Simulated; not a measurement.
# Zn3CdO: what a guessed cell relaxes into, part 2 of 3

The task: take a trial cell of Zn3CdO to zero force and stress.

DFT PBE, scalar-relativistic, plane waves, PAW. The steps go on from the part before.

## 4. Rough relaxation on the coarse mesh

The input, input.yaml:

```yaml
crystal:
  lattice:
    - [4.49138699, 0.0, 0.0]
    - [0.0, 4.49138699, 0.0]
    - [0.0, 0.0, 4.49138699]
  atoms:
    - { symbol: Zn, position: [0.5, 0.0, 0.0] }
    - { symbol: Zn, position: [0.0, 0.5, 0.0] }
    - { symbol: Zn, position: [0.0, 0.0, 0.5] }
    - { symbol: Cd, position: [0.5, 0.5, 0.5] }
    - { symbol: O, position: [0.0, 0.0, 0.0] }
basis:
  ecutwfc: 420
kpoints:
  mp_grid: { grid: [4, 4, 4] }
hamiltonian:
  xc: pbe
scf:
  occupations: { method: gaussian, width: 0.1 }
  lower_state_search: "off"
output:
  forces: true
  stress: true
  eigenvalues: true
relax:
  adjacent_minimum: "off"
  f_tol: 0.04
  max_steps: 70
  cell: { stress_tol: 0.4 }
```

Started as:

```console
$ dft run input.yaml --threads 1 --pin off --max-ram 2560MiB --backend cpu --events-out ev --progress --plain --runs-dir out
```

The program printed:

```text
Warning: RAYON_NUM_THREADS=1 ignored (pool sized by the plan → 1); use --threads N
Engine: dft, x86_64-unknown-linux-gnu
Pseudopotentials: kind: paw
Pseudopotential: Zn, paw, valence charge 12, recommended cutoff 420 eV (normal), Zn.paw
Pseudopotential: Cd, paw, valence charge 20, recommended cutoff 420 eV (normal), Cd.paw
Pseudopotential: O, paw, valence charge 6, recommended cutoff 420 eV (normal), O.paw
Functional definition: PBE
  parameter kappa = 0.804
  parameter beta = 0.06672455060314922
  exchange = pbe_x(kappa = kappa, mu = beta*pi^2/3)
  correlation = pbe_c(beta = beta)
Crystal: 5 atoms, lattice volume = 90.603 Å³
Basis set: ecut = 420 eV, 1791 PW (Γ), exchange–correlation on 64×64×64 points (8 copies of the dense FFT grid, shifted against one another)
Bands: 38, of which v1, the nominal top of the filled ones, is band 31 counted from 1 (30 counted from 0)
Symmetry: 48 space group operations
Space group: Pm-3m (ITA 221), of the structure as read, at distance tolerance 4.5e-5 Å
k-points: 10 of 64
Non-local potential: Zn, projectors of the file, l = 0: 2, l = 1: 2, l = 2: 3, l = 3: 1
Non-local potential: Cd, projectors of the file, l = 0: 3, l = 1: 2, l = 2: 2, l = 3: 1
Non-local potential: O, projectors of the file, l = 0: 2, l = 1: 2, l = 2: 1
PAW form: soft (Blöchl's): semilocal exchange-correlation on the pseudo side does not see the compensation charge
PAW one-centre angular grid: Zn, 590 points (default); XC on 64 Gauss nodes
PAW one-centre angular grid: Cd, 590 points (default); XC on 64 Gauss nodes
PAW one-centre angular grid: O, 110 points (default); XC on 64 Gauss nodes
Initial density: superposition of atomic densities (neutral atoms: chi_scale 0, normalization atom), corrected by the library's trained network
Initial wavefunctions: pseudopotential atomic-orbital guess
Functional: x = pbe(κ = 0.804, μ = 0.2195149727645171), c = pbe(β = 0.06672455060314922)
SCF iter   1: F=—  HF=-18776.867247 eV  |F-HF|=—  |Δ(HF+E_count)|=         —  Δρ=3.26e-3  dr2=2.48e-2  ethr=1.77e-3  ⟨swp⟩=6.9  Hψ=1466  notcnv=0
preconditioner: auto → Resta (q_TF=auto, 2.561 Å⁻¹)  ε∞=8.1  [insulator: Δε(μ)=0.307 eV  Ē_g=10.744 eV  σ=0.100 eV  W_gap=0.59  n_scr=26 (ndim 8)  ℏωp=28.7 eV  f_vac=0.000  D(μ)=2.12/eV (n_scr^D=18)  ε∞_Penn≈8.1]
SCF iter   2: F=—  HF=-18776.863269 eV  |F-HF|=—  |Δ(HF+E_count)|=   3.98e-3  Δρ=2.08e-3  dr2=9.53e-3  ethr=4.00e-5  ⟨swp⟩=1.8  Hψ=497  notcnv=0  defer=2
SCF iter   3: F=—  HF=-18776.861031 eV  |F-HF|=—  |Δ(HF+E_count)|=   2.24e-3  Δρ=1.44e-3  dr2=2.00e-3  ethr=1.54e-5  ⟨swp⟩=2.0  Hψ=565  notcnv=0  defer=2
SCF iter   4: F=—  HF=-18776.859874 eV  |F-HF|=—  |Δ(HF+E_count)|=   1.16e-3  Δρ=3.64e-4  dr2=9.41e-5  ethr=3.22e-6  ⟨swp⟩=2.0  Hψ=566  notcnv=0  defer=2
SCF iter   5: F=—  HF=-18776.859851 eV  |F-HF|=—  |Δ(HF+E_count)|=   2.25e-5  Δρ=8.84e-5  dr2=8.63e-6  ethr=1.52e-7  ⟨swp⟩=2.0  Hψ=563  notcnv=0  defer=2
SCF iter   6: F=—  HF=-18776.859850 eV  |F-HF|=—  |Δ(HF+E_count)|=   1.03e-6  Δρ=2.38e-5  dr2=5.14e-7  ethr=1.39e-8  ⟨swp⟩=2.8  Hψ=663  notcnv=0  defer=2
SCF iter   7: F=-18776.859850 eV  HF=-18776.859850 eV  |F-HF|=2.79e-8  |Δ(HF+E_count)|=   1.14e-7  Δρ=9.36e-6  dr2=7.71e-8  ethr=1.61e-10  ⟨swp⟩=8.3  Hψ=1752  notcnv=0
SCF 1 converged in 7 iterations: F = -18776.859850 eV  dr2 = 7.71e-8
relax step   1: F+E_penalty+E_count = -18776.85985011 eV  Δ(F+E_penalty+E_count) = +0.000e0 eV  max|allowed force component| = 6.966e-29 eV/Å  Δτ_max = 0.0000 Å  P = -7.404 GPa  Ω = 90.603 Å³  (7 SCF iters, dr2 threshold 1.00e-7 eV, accepted)
Crystal: 5 atoms, lattice volume = 81.497 Å³
Basis set: ecut = 420 eV, 1575 PW (Γ), exchange–correlation on 64×64×64 points (8 copies of the dense FFT grid, shifted against one another)
Initial density: handed on by an earlier stage of this run
Initial wavefunctions: those handed on with the density
iter 1 solved again at ethr=6.53e-5 eV; its pass at ethr=3.10e-3 eV (dr2=4.05e-2 eV) is discarded
SCF iter   1: F=—  HF=-18777.167410 eV  |F-HF|=—  |Δ(HF+E_count)|=         —  Δρ=4.41e-3  dr2=4.07e-2  ethr=6.53e-5  ⟨swp⟩=1.4  Hψ=1819  notcnv=0
preconditioner: auto → Resta (q_TF=auto, 2.607 Å⁻¹)  ε∞=8.1  [insulator: Δε(μ)=0.387 eV  Ē_g=11.332 eV  σ=0.100 eV  W_gap=0.51  n_scr=26 (ndim 8)  ℏωp=30.2 eV  f_vac=0.000  D(μ)=2.83/eV (n_scr^D=18)  ε∞_Penn≈8.1]
SCF iter   2: F=—  HF=-18777.160638 eV  |F-HF|=—  |Δ(HF+E_count)|=   6.77e-3  Δρ=2.57e-3  dr2=1.64e-2  ethr=6.53e-5  ⟨swp⟩=1.0  Hψ=380  notcnv=0
preconditioner: auto → Kerker (q_TF=auto, 2.607 Å⁻¹)  [metal: Δε(μ)=0.073 eV  Ē_g=11.280 eV  σ=0.100 eV  W_gap=0.35  n_scr=26 (ndim 8)  ℏωp=30.2 eV  f_vac=0.000  D(μ)=2.75/eV (n_scr^D=18)]
SCF iter   3: F=—  HF=-18777.155897 eV  |F-HF|=—  |Δ(HF+E_count)|=   4.74e-3  Δρ=7.30e-4  dr2=7.07e-4  ethr=2.64e-5  ⟨swp⟩=1.9  Hψ=410  notcnv=0
SCF iter   4: F=—  HF=-18777.155768 eV  |F-HF|=—  |Δ(HF+E_count)|=   1.29e-4  Δρ=6.51e-4  dr2=1.67e-4  ethr=1.14e-6  ⟨swp⟩=2.0  Hψ=600  notcnv=0
SCF iter   5: F=—  HF=-18777.155675 eV  |F-HF|=—  |Δ(HF+E_count)|=   9.32e-5  Δρ=1.51e-4  dr2=1.08e-5  ethr=2.69e-7  ⟨swp⟩=2.0  Hψ=634  notcnv=0
SCF iter   6: F=—  HF=-18777.155677 eV  |F-HF|=—  |Δ(HF+E_count)|=   2.33e-6  Δρ=4.77e-5  dr2=1.36e-6  ethr=1.74e-8  ⟨swp⟩=2.0  Hψ=574  notcnv=0
SCF iter   7: F=-18777.155677 eV  HF=-18777.155677 eV  |F-HF|=2.02e-8  |Δ(HF+E_count)|=   6.91e-8  Δρ=1.19e-5  dr2=1.15e-7  ethr=8.06e-10  ⟨swp⟩=5.6  Hψ=1575  notcnv=0
SCF 2 converged in 7 iterations: F = -18777.155677 eV  dr2 = 1.15e-7
relax step   2: F+E_penalty+E_count = -18777.15567738 eV  Δ(F+E_penalty+E_count) = -2.958e-1 eV  max|allowed force component| = 5.009e-30 eV/Å  Δτ_max = 0.0000 Å  P = -2.027 GPa  Ω = 81.497 Å³  energy of the carried Pulay correction = +1.164e-2 eV  (7 SCF iters, dr2 threshold 5.00e-7 eV, accepted)
Crystal: 5 atoms, lattice volume = 78.526 Å³
Basis set: ecut = 420 eV, 1551 PW (Γ), exchange–correlation on 64×64×64 points (8 copies of the dense FFT grid, shifted against one another)
iter 1 solved again at ethr=1.02e-5 eV; its pass at ethr=3.10e-3 eV (dr2=6.33e-3 eV) is discarded
SCF iter   1: F=—  HF=-18777.177149 eV  |F-HF|=—  |Δ(HF+E_count)|=         —  Δρ=1.79e-3  dr2=6.41e-3  ethr=1.02e-5  ⟨swp⟩=1.5  Hψ=1798  notcnv=0
preconditioner: auto → Resta (q_TF=auto, 2.623 Å⁻¹)  ε∞=8.1  [insulator: Δε(μ)=0.499 eV  Ē_g=11.548 eV  σ=0.100 eV  W_gap=0.57  n_scr=26 (ndim 8)  ℏωp=30.8 eV  f_vac=0.000  D(μ)=3.04/eV (n_scr^D=26)  ε∞_Penn≈8.1]
SCF iter   2: F=—  HF=-18777.175992 eV  |F-HF|=—  |Δ(HF+E_count)|=   1.16e-3  Δρ=1.10e-3  dr2=2.81e-3  ethr=1.02e-5  ⟨swp⟩=1.0  Hψ=380  notcnv=0
SCF iter   3: F=—  HF=-18777.175105 eV  |F-HF|=—  |Δ(HF+E_count)|=   8.87e-4  Δρ=2.42e-4  dr2=6.00e-5  ethr=4.53e-6  ⟨swp⟩=1.9  Hψ=409  notcnv=0
SCF iter   4: F=—  HF=-18777.175068 eV  |F-HF|=—  |Δ(HF+E_count)|=   3.78e-5  Δρ=2.12e-4  dr2=1.70e-5  ethr=9.68e-8  ⟨swp⟩=2.2  Hψ=643  notcnv=0
SCF iter   5: F=—  HF=-18777.175059 eV  |F-HF|=—  |Δ(HF+E_count)|=   9.05e-6  Δρ=4.72e-5  dr2=1.10e-6  ethr=2.74e-8  ⟨swp⟩=2.0  Hψ=613  notcnv=0
SCF iter   6: F=-18777.175059 eV  HF=-18777.175059 eV  |F-HF|=2.06e-8  |Δ(HF+E_count)|=   1.04e-7  Δρ=1.51e-5  dr2=1.60e-7  ethr=8.06e-10  ⟨swp⟩=5.4  Hψ=1636  notcnv=0
SCF 3 converged in 6 iterations: F = -18777.175059 eV  dr2 = 1.60e-7
relax step   3: F+E_penalty+E_count = -18777.17505864 eV  Δ(F+E_penalty+E_count) = -1.938e-2 eV  max|allowed force component| = 3.134e-29 eV/Å  Δτ_max = 0.0000 Å  P = +0.440 GPa  Ω = 78.526 Å³  energy of the carried Pulay correction = +1.572e-2 eV  (6 SCF iters, dr2 threshold 5.00e-7 eV, accepted)
Crystal: 5 atoms, lattice volume = 79.039 Å³
iter 1 solved again at ethr=3.41e-7 eV; its pass at ethr=3.10e-3 eV (dr2=2.11e-4 eV) is discarded
SCF iter   1: F=—  HF=-18777.175100 eV  |F-HF|=—  |Δ(HF+E_count)|=         —  Δρ=3.32e-4  dr2=2.18e-4  ethr=3.41e-7  ⟨swp⟩=2.1  Hψ=1675  notcnv=0
preconditioner: auto → Resta (q_TF=auto, 2.620 Å⁻¹)  ε∞=8.1  [insulator: Δε(μ)=0.485 eV  Ē_g=11.526 eV  σ=0.100 eV  W_gap=0.57  n_scr=26 (ndim 8)  ℏωp=30.7 eV  f_vac=0.000  D(μ)=3.01/eV (n_scr^D=26)  ε∞_Penn≈8.1]
SCF iter   2: F=—  HF=-18777.175052 eV  |F-HF|=—  |Δ(HF+E_count)|=   4.79e-5  Δρ=2.03e-4  dr2=9.52e-5  ethr=3.41e-7  ⟨swp⟩=1.0  Hψ=380  notcnv=0
SCF iter   3: F=—  HF=-18777.175022 eV  |F-HF|=—  |Δ(HF+E_count)|=   3.01e-5  Δρ=5.55e-5  dr2=2.94e-6  ethr=1.54e-7  ⟨swp⟩=1.9  Hψ=409  notcnv=0
SCF iter   4: F=—  HF=-18777.175021 eV  |F-HF|=—  |Δ(HF+E_count)|=   9.23e-7  Δρ=4.20e-5  dr2=6.78e-7  ethr=4.74e-9  ⟨swp⟩=2.0  Hψ=637  notcnv=0
iter 5 did not close the SCF: its close was put off for the readings that it lacked (scf_convergence_deferred on its scf_iter line)
SCF iter   5: F=-18777.175020 eV  HF=-18777.175020 eV  |F-HF|=1.64e-9  |Δ(HF+E_count)|=   3.54e-7  Δρ=1.03e-5  dr2=5.53e-8  ethr=1.09e-9  ⟨swp⟩=2.0  Hψ=594  notcnv=0
SCF iter   6: F=-18777.175020 eV  HF=-18777.175020 eV  |F-HF|=1.09e-11  |Δ(HF+E_count)|=   7.62e-9  Δρ=2.78e-6  dr2=5.50e-9  ethr=8.92e-11  ⟨swp⟩=2.0  Hψ=1174  notcnv=0
SCF 4 converged in 6 iterations: F = -18777.175020 eV  dr2 = 5.50e-9
relax step   4: F+E_penalty+E_count = -18777.17502030 eV  Δ(F+E_penalty+E_count) = +3.834e-5 eV  max|allowed force component| = 1.026e-29 eV/Å  Δτ_max = 0.0000 Å  P = -0.016 GPa  Ω = 79.039 Å³  energy of the carried Pulay correction = +1.500e-2 eV  (6 SCF iters, dr2 threshold 4.83e-7 eV, accepted)
Basis set: ecut = 420 eV, 1551 PW (Γ), exchange–correlation on 60×60×60 points (8 copies of the dense FFT grid, shifted against one another)
Initial wavefunctions: pseudopotential atomic-orbital guess (no wavefunctions were taken with the density)
iter 1 solved again at ethr=5.77e-8 eV; its pass at ethr=3.10e-3 eV (dr2=3.58e-5 eV) is discarded
SCF iter   1: F=—  HF=-18777.164376 eV  |F-HF|=—  |Δ(HF+E_count)|=         —  Δρ=4.47e-4  dr2=3.04e-5  ethr=5.77e-8  ⟨swp⟩=3.0  Hψ=2592  notcnv=0
preconditioner: auto → Resta (q_TF=auto, 2.620 Å⁻¹)  ε∞=8.1  [insulator: Δε(μ)=0.486 eV  Ē_g=11.523 eV  σ=0.100 eV  W_gap=0.57  n_scr=26 (ndim 8)  ℏωp=30.7 eV  f_vac=0.000  D(μ)=3.02/eV (n_scr^D=26)  ε∞_Penn≈8.1]
SCF iter   2: F=—  HF=-18777.164396 eV  |F-HF|=—  |Δ(HF+E_count)|=   2.03e-5  Δρ=4.03e-4  dr2=5.26e-5  ethr=4.91e-8  ⟨swp⟩=2.0  Hψ=650  notcnv=0
SCF iter   3: F=—  HF=-18777.164408 eV  |F-HF|=—  |Δ(HF+E_count)|=   1.20e-5  Δρ=1.12e-4  dr2=3.17e-6  ethr=4.91e-8  ⟨swp⟩=2.0  Hψ=576  notcnv=0
SCF iter   4: F=—  HF=-18777.164409 eV  |F-HF|=—  |Δ(HF+E_count)|=   1.05e-6  Δρ=1.47e-5  dr2=1.11e-7  ethr=5.11e-9  ⟨swp⟩=2.0  Hψ=650  notcnv=0
SCF iter   5: F=—  HF=-18777.164409 eV  |F-HF|=—  |Δ(HF+E_count)|=   2.13e-7  Δρ=7.24e-6  dr2=1.17e-8  ethr=1.80e-10  ⟨swp⟩=2.0  Hψ=675  notcnv=0
SCF iter   6: F=-18777.164409 eV  HF=-18777.164409 eV  |F-HF|=4.98e-10  |Δ(HF+E_count)|=   4.28e-8  Δρ=2.09e-6  dr2=1.82e-9  ethr=5.16e-12  ⟨swp⟩=4.3  Hψ=1359  notcnv=0
SCF 5 converged in 6 iterations: F = -18777.164409 eV  dr2 = 1.82e-9
relax step   5: F+E_penalty+E_count = -18777.16440914 eV  Δ(F+E_penalty+E_count) = +1.061e-2 eV  max|allowed force component| = 1.359e-29 eV/Å  Δτ_max = 0.0000 Å  P = -0.119 GPa  Ω = 79.039 Å³  stress off target by 1.19e-1 GPa  SCF on the basis re-selected at this cell (its energy is not comparable with the rows above)  (6 SCF iters)
basis re-selected at this cell: Δ(F+E_penalty+E_count) = +1.061e-2 eV, ΔP = -0.104 GPa vs the last step (what re-selecting the basis moved, of the pressure what is left beyond the Pulay correction that the steps carried, after the strain that the cell walked since its last selection, with what the two solves' SCF thresholds leave and, on support functions, any second-order correction that the steps lacked; it is no measure of the basis error at this ecutwfc). The dense FFT grid was sized anew with the basis: this SCF ran on 30×30×30 points, the steps before it on 32×32×32, so part of this shift can come from that change (see relax.cell in the input reference). This SCF's stress stands 1.19e-1 GPa from its target on what of the cell is left free (relax.cell.stress_tol is 4.00e-1 GPa) and its largest allowed force component is 1.36e-29 eV/Å (relax.f_tol is 4.00e-2 eV/Å): within both
SCF converged after 6 iterations
Free energy (F): -18777.164409 eV
Harris-Foulkes:  -18777.164409 eV  (|F-HF|=4.98e-10)
Internal energy: -18777.149337 eV  (E = F + TS)
E sigma→0 (E₀):  -18777.156873 eV
Entropy (-TS):   -0.015072 eV (-3.014 meV/atom)
Fermi energy:    10.876554 eV
--- Per-component energies (eV) ---
  E_band       = -304.015499
  E_kinetic    = 1069.961292
  E_local      = -8161.507150  (includes V_loc(G=0)·N_el)
  E_nonlocal   = 1926.931124
  E_hartree    = 3550.895153
  E_xc         = -659.587303
  E_vxc        = -468.521666  (∫ρ·V_xc dr)
  E_paw        = -9728.040750  (= ΣΔE_a)
  E_vpaw       = -1772.667612  (= ΣTr[D̂ρ^β])
  E_aug_tail   = 0.001282  (compensation charges beyond the density's cutoff)
  E_ewald      = -6775.802985
  E_smearing   = -0.015072  (= −TS)
  E_closure    = 0.000000  (closes the sum)
  Σ components = -18777.164409   (vs F -18777.164409, Δ=0.00e0)
--- Forces (eV/Å), atoms counted from 1 ---
  atom   1  Zn    -0.00000000     0.00000000     0.00000000
  atom   2  Zn     0.00000000    -0.00000000    -0.00000000
  atom   3  Zn    -0.00000000     0.00000000    -0.00000000
  atom   4  Cd    -0.00000000     0.00000000    -0.00000000
  atom   5  O     -0.00000000     0.00000000     0.00000000
  max |Σ_I F_I| component: 1.56e-29 eV/Å
--- Stress (GPa, compression-positive) ---
       -0.119492      -0.000000      -0.000000
        0.000000      -0.119492       0.000000
       -0.000000       0.000000      -0.119492
  P = ⅓ Tr σ = -0.1195 GPa (-1.195 kbar)
--- Band table (eV; the first three rows and the last of 10) ---
  k-point 0: bands = ["-91.7860", "-52.8281", "-52.8281", "-52.8281", "-8.6829", "2.0558", "2.0558", "2.1666", "2.1666", "2.1666", "2.6139", "3.4123", "3.4123", "3.4123", "3.5789", "3.5789", "3.8305", "3.8305", "3.8305", "3.8951", "3.8951", "3.9173", "4.0406", "4.0406", "4.0406", "4.9841", "5.2117", "5.2117", "5.2117", "11.3497", "11.3497", "12.2466", "12.2466", "12.2466", "14.8702", "17.4057", "17.4057", "17.4057"]
  k-point 1: bands = ["-91.7860", "-52.8281", "-52.8281", "-52.8281", "-8.6307", "2.1103", "2.1377", "2.1876", "2.1935", "2.1935", "2.8786", "3.2663", "3.3941", "3.4217", "3.4217", "3.5407", "3.6172", "3.6786", "3.6786", "3.8267", "3.8588", "3.8588", "3.8633", "3.8850", "4.0407", "4.2652", "5.5869", "5.5869", "6.2479", "9.5493", "11.5667", "12.5023", "12.5023", "13.5551", "15.7294", "16.3840", "16.3840", "17.2478"]
  k-point 2: bands = ["-91.7860", "-52.8282", "-52.8281", "-52.8281", "-8.5771", "2.1638", "2.1669", "2.2094", "2.2230", "2.2230", "2.6530", "3.3440", "3.3748", "3.4523", "3.4523", "3.4995", "3.4995", "3.6882", "3.7547", "3.7547", "3.7794", "3.7973", "3.8231", "3.8346", "3.8700", "4.0408", "5.8973", "5.8973", "6.4663", "8.5763", "11.8898", "12.7998", "12.7998", "14.5430", "15.1961", "15.5557", "15.5557", "17.6735"]
  k-point 9: bands = ["-91.7860", "-52.8282", "-52.8282", "-52.8282", "-8.3730", "1.8190", "1.8190", "1.8190", "2.3820", "2.3820", "2.5612", "2.5612", "2.5612", "3.1266", "3.5386", "3.5386", "3.5386", "3.8166", "3.8166", "3.8166", "3.8260", "3.8260", "3.9682", "3.9682", "3.9682", "6.2005", "6.2005", "6.2005", "8.5830", "8.5830", "8.5830", "9.6694", "12.8111", "12.8111", "12.8111", "14.5424", "21.9398", "21.9398"]
--- Relaxed structure (4 steps of the walk, 4 accepted, 1 SCFs on fresh bases) ---
  F+E_penalty+E_count = -18777.16440914 eV   max|allowed force component| = 1.359e-29 eV/Å   (the final SCF, on the basis selected at the relaxed cell)
  cell:  # Å, volume = 79.0394 Å³
    - [4.291554056190705, -1.861732279574328e-33, 0.0]
    - [-2.1185229388259594e-33, 4.291554056190705, 2.6481536735324493e-34]
    - [2.5679065925163143e-34, 2.487659511500179e-34, 4.291554056190705]
  atoms:
    - { symbol: Zn, position: [0.5, 3.752045203605629e-36, -5.806736624544373e-37] }
    - { symbol: Zn, position: [-2.6800322878384805e-37, 0.5, 5.360064576661233e-37] }
    - { symbol: Zn, position: [-2.6800322878788393e-37, -3.227205547163276e-36, 0.5] }
    - { symbol: Cd, position: [0.5, 0.5, 0.5] }
    - { symbol: O, position: [2.1886930357246707e-36, 1.2283481323152088e-37, 8.933440961724986e-38] }
```

It took 15 s on 1 thread of Intel Xeon at 2.70GHz, shared host; peak memory 0.4 GiB.

The steps of the relaxation:

| step | E - E(step 1) (eV/cell) | largest force component (eV/Å) | pressure (GPa) | volume (Å³) |
| --- | --- | --- | --- | --- |
| 1 | 0.0000 | 0.0000 | -7.40 | 90.60 |
| 2 | -0.2958 | 0.0000 | -2.03 | 81.50 |
| 3 | -0.3152 | 0.0000 | 0.44 | 78.53 |
| 4 | -0.3152 | 0.0000 | -0.02 | 79.04 |
| 5 | -0.3046 | 0.0000 | -0.12 | 79.04 |

Step 1 is the start. Step 5 repeats the geometry before it on a plane-wave basis chosen anew for that cell, so its energy need not be comparable with the rows above.

|  | before | after | change |
| --- | --- | --- | --- |
| a (Å) | 4.491 | 4.292 | -4.4 % |
| b (Å) | 4.491 | 4.292 | -4.4 % |
| c (Å) | 4.491 | 4.292 | -4.4 % |
| volume (Å³/atom) | 18.12 | 15.81 | -12.8 % |
| shortest distance (Å) | 2.246 | 2.146 | -4.4 % |
| space group (0.01 Å) | Pm-3m | Pm-3m | same |

The run keeps the 48 symmetry operations of the start, so it could not have lowered the symmetry.

## 5. Spin check on a coarse mesh

The input, input.yaml:

```yaml
crystal:
  lattice:
    - [4.2915540562, 0.0, 0.0]
    - [0.0, 4.2915540562, 0.0]
    - [0.0, 0.0, 4.2915540562]
  atoms:
    - { symbol: Zn, position: [0.5, 0.0, 0.0] }
    - { symbol: Zn, position: [0.0, 0.5, 0.0] }
    - { symbol: Zn, position: [0.0, 0.0, 0.5] }
    - { symbol: Cd, position: [0.5, 0.5, 0.5] }
    - { symbol: O, position: [0.0, 0.0, 0.0], spin: 1.0 }
basis:
  ecutwfc: 420
kpoints:
  mp_grid: { grid: [4, 4, 4] }
hamiltonian:
  xc: pbe
scf:
  occupations: { method: gaussian, width: 0.1 }
  lower_state_search: "off"
output:
  forces: true
  stress: true
  eigenvalues: true
  populations: true
magnetization:
  spin_polarized: true
```

Started as:

```console
$ dft run input.yaml --threads 1 --pin off --max-ram 2560MiB --backend cpu --events-out ev --progress --plain --runs-dir out
```

The program printed, shortened:

```text
[...]
SCF converged after 16 iterations
Magnetization: 0.0000 μB (31.0000 up, 31.0000 down)
Absolute magnetization: 0.0000 μB (∫|ρ↑−ρ↓|, with the PAW one-centre terms)
Spin contamination: 0.0000 ħ² per cell (⟨S²⟩ above its minimum at these occupations)
[...]
        0.000000      -0.119498       0.000000
        0.000000       0.000000      -0.119498
  P = ⅓ Tr σ = -0.1195 GPa (-1.195 kbar)
--- Band table (eV; the first three rows and the last of 20) ---
[...]
--- Löwdin populations: 5 sites ---
  site symbol       q [e]    m [muB]
     0     Zn     11.1649     0.0000
     1     Zn     11.1649     0.0000
     2     Zn     11.1649     0.0000
     3     Cd     19.5593    -0.0000
     4      O      7.2110     0.0000
  spilling = 0.027983 (of n_electrons = 62.000000)
```

Run time: 9 s. Hardware: 1 thread of Intel Xeon at 2.70GHz, shared host; peak memory 0.4 GiB.

Site by site:

```csv
atom,Löwdin electrons
Zn1,11.16
Zn2,11.16
Zn3,11.16
Cd4,19.56
O5,7.21
```

The Löwdin counts miss 1.74 of the 62 electrons, which the atomic orbitals do not span, so they are no charges.

The same cell is solved with trial moments on O. The largest site moment that stays is 0.00 μB and the cell's total 0.00 μB. The workflow keeps spin only above 0.25 μB on a site, so the next run goes without spin.

[end of part 2 of 3]
